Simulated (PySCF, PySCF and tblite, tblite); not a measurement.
# C8H7N: telling isomers apart by computed NMR, part 4 of 4

PySCF and tblite. Atoms count from 0.

## (23) The test of assignment

Job settings and geometry (Å):

```
{"job": {"study": "set", "relation": "constitutional isomers", "members": [{"smiles": "[CH:1]1=[C:2]([c:3]2[cH:4][cH:5][n:6][cH:7][cH:8]2)[CH2:9]1"}, {"smiles": "[CH:1]1=[CH:2][CH:3]1[c:4]1[cH:5][cH:6][cH:7][n:8][cH:9]1"}, {"smiles": "[NH2:1][c:2]1[cH:3][cH:4][cH:5][c:6]2[c:7]1[CH:8]=[CH:9]2"}, {"smiles": "[cH:1]1[cH:2][cH:3][c:4]2[nH:5][cH:6][cH:7][c:8]2[cH:9]1"}], "charge": 0, "search": {"seed": 6063, "n_embed": 60, "ff_keep": 14, "window": 2.5, "nmax": 4, "temps": [250, 298.15, 350], "t_ref": 298.15, "order": 0.001}, "level": {"nmr": {"xc": "KT2", "basis": "pcSseg-1", "solvent": "chloroform"}, "sp": {"xc": "PBE0", "basis": "def2-SVP", "solvent": "chloroform"}}, "dp4": {"C": [1.5, 10], "H": [0.2, 10]}, "second_levels": [{"nmr": {"xc": "PBE", "basis": "pcSseg-1", "solvent": "acetonitrile", "grid": 3, "scf": {"aux": "def2-universal-jkfit"}}, "wide": true, "change": "PBE/pcSseg-1; solvent acetonitrile; grid level 3; aux def2-universal-jkfit"}, {"nmr": {"xc": "LDA", "basis": "pcSseg-1", "solvent": "dimethylsulfoxide"}, "wide": true, "sp": {"xc": "B3LYP", "basis": "cc-pVDZ", "solvent": "dimethylsulfoxide"}, "change": "LDA/pcSseg-1; solvent dimethylsulfoxide; energies B3LYP/cc-pVDZ"}], "kind": "set"}, "charge": 0, "multiplicity": 1}
C     -2.254084    -1.193992    -0.439877
C     -1.278741    -0.376722    -0.135099
C      0.107683    -0.065339    -0.030123
C      1.087164    -0.992910    -0.401710
C      2.416285    -0.633854    -0.274689
N      2.818287     0.542452     0.180514
C      1.893272     1.420920     0.531874
C      0.534079     1.176560     0.449655
C     -2.669360     0.145875     0.086806
H     -2.608651    -2.128276    -0.798254
H      0.801695    -1.963031    -0.777507
H      3.206563    -1.320508    -0.549930
H      2.267638     2.368426     0.897817
H     -0.187793     1.921678     0.747214
H     -3.059260     0.225083     1.096324
H     -3.082376     0.882582    -0.594426
```

The program printed:

```text
isomer  G rel   conformers  SMILES
A    66.122      1   C1=C(c2ccncc2)C1
B    69.552      1   C1=CC1c1cccnc1
C    64.845      1   Nc1cccc2c1C=C2
D     0.000      1   c1ccc2[nH]ccc2c1

signals of isomer C at the second level: probabilities [0.0, 0.0, 1.0, 0.0]

signals of isomer B at the second level: probabilities [0.0, 1.0, 0.0, 0.0]
```

The 4 candidates (constitutional isomers), with energies and dipoles from their ensembles above, at 298 K; shieldings at KT2/pcSseg-1 in chloroform:

| isomer | SMILES | conformers | ΔE | ΔG | μ rms (D) |
| --- | --- | --- | --- | --- | --- |
| A | C1=C(c2ccncc2)C1 | 1 | 69.52 | 66.12 | 2.55 |
| B | C1=CC1c1cccnc1 | 1 | 73.09 | 69.55 | 3.72 |
| C | Nc1cccc2c1C=C2 | 1 | 67.46 | 64.84 | 2.22 |
| D | c1ccc2[nH]ccc2c1 | 1 | 0.00 | 0.00 | 2.92 |

Energies in kcal/mol.

The signals of isomer C, computed at a second level (PBE/pcSseg-1 in acetonitrile), stand in for a spectrum. The test takes 8 C values. Each candidate's shieldings are matched to them as sorted lists by a straight-line fit, or by a shift alone where signals are few or close (slope 1; a small slope inflates the errors), and the errors are weighed by Student-t tails (C: width 1.5 ppm).

| candidate | C slope | C mean error | C largest | P(C) | P(all) |
| --- | --- | --- | --- | --- | --- |
| A | 2.33 | 7.6 | 17.3 | 0.0 | 0.0 |
| B | 2.21 | 7.0 | 14.4 | 0.0 | 0.0 |
| C | 0.98 | 0.7 | 1.3 | 100.0 | 100.0 |
| D | 0.59 | 3.4 | 5.0 | 0.0 | 0.0 |

Errors in ppm, probabilities in per cent.

The signals of isomer B, computed at a second level (LDA/pcSseg-1 in dimethylsulfoxide), stand in for a spectrum. The test takes 8 C values. Each candidate's shieldings are matched to them as sorted lists by a straight-line fit, or by a shift alone where signals are few or close (slope 1; a small slope inflates the errors), and the errors are weighed by Student-t tails (C: width 1.5 ppm).

| candidate | C slope | C mean error | C largest | P(C) | P(all) |
| --- | --- | --- | --- | --- | --- |
| A | 0.96 | 6.0 | 12.3 | 0.0 | 0.0 |
| B | 0.90 | 1.0 | 1.5 | 100.0 | 100.0 |
| C | 0.31 | 20.5 | 43.3 | 0.0 | 0.0 |
| D | 0.19 | 17.5 | 44.1 | 0.0 | 0.0 |

Errors in ppm, probabilities in per cent.

## (24) Outcome

This closing draws on all 4 parts.

```
                                                       quantity                                                       value
                                           conformers, isomer A        1; the first in weight is no. 1 (Cs), 100 % at 298 K
                              root-mean-square dipole, isomer A                                                      2.55 D
averaged $^{13}$C shifts, isomer A (KT2/pcSseg-1 in chloroform)                  145.5, 130.1, 120.1, 117.7, 112.0, 9.1 ppm
 averaged $^{1}$H shifts, isomer A (KT2/pcSseg-1 in chloroform)                                  8.77, 7.72, 7.45, 1.35 ppm
                                           conformers, isomer B        1; the first in weight is no. 1 (Cs), 100 % at 298 K
                              root-mean-square dipole, isomer B                                                      3.72 D
averaged $^{13}$C shifts, isomer B (KT2/pcSseg-1 in chloroform)          143.3, 142.1, 140.8, 126.3, 119.7, 105.5, 21.1 ppm
 averaged $^{1}$H shifts, isomer B (KT2/pcSseg-1 in chloroform)                      8.69, 8.45, 7.32, 7.25, 6.93, 2.57 ppm
                                           conformers, isomer C        1; the first in weight is no. 1 (C1), 100 % at 298 K
                              root-mean-square dipole, isomer C                                                      2.22 D
averaged $^{13}$C shifts, isomer C (KT2/pcSseg-1 in chloroform)  151.5, 144.3, 136.7, 127.4, 124.3, 124.1, 115.9, 101.9 ppm
 averaged $^{1}$H shifts, isomer C (KT2/pcSseg-1 in chloroform)                      6.55, 6.06, 5.97, 5.65, 5.32, 3.15 ppm
                                           conformers, isomer D        1; the first in weight is no. 1 (Cs), 100 % at 298 K
                              root-mean-square dipole, isomer D                                                      2.92 D
averaged $^{13}$C shifts, isomer D (KT2/pcSseg-1 in chloroform)   130.0, 122.8, 119.4, 116.3, 115.6, 115.1, 106.2, 98.3 ppm
 averaged $^{1}$H shifts, isomer D (KT2/pcSseg-1 in chloroform)                8.23, 7.84, 7.50, 7.26, 7.25, 7.20, 6.68 ppm
                                          lowest in free energy                                                    isomer D
                    signals of C (PBE/pcSseg-1 in acetonitrile)                                           best fit C, 100 %
               signals of B (LDA/pcSseg-1 in dimethylsulfoxide)                                           best fit B, 100 %
```

The search found one conformer for isomer A in the window, so the averages are its own values. The search found one conformer for isomer B in the window, so the averages are its own values. The search found one conformer for isomer C in the window, so the averages are its own values. Protons on O, N, S or Se exchange and bind to solvent, so their values hold for the lone molecule only. The search found one conformer for isomer D in the window, so the averages are its own values. Between KT2/pcSseg-1 in chloroform and PBE/pcSseg-1 in acetonitrile, C7 of isomer C changes most, by 11.7 ppm of raw shielding. Going from KT2/pcSseg-1 in chloroform to LDA/pcSseg-1 in dimethylsulfoxide moves N7 of isomer B most, by 27.4 ppm of raw shielding. The test names the right isomer, C, with 100 %. The test names the right isomer, B, with 100 %. The stand-in spectrum is computed, so it shares geometries and errors with the candidates; a measured one would test harder.
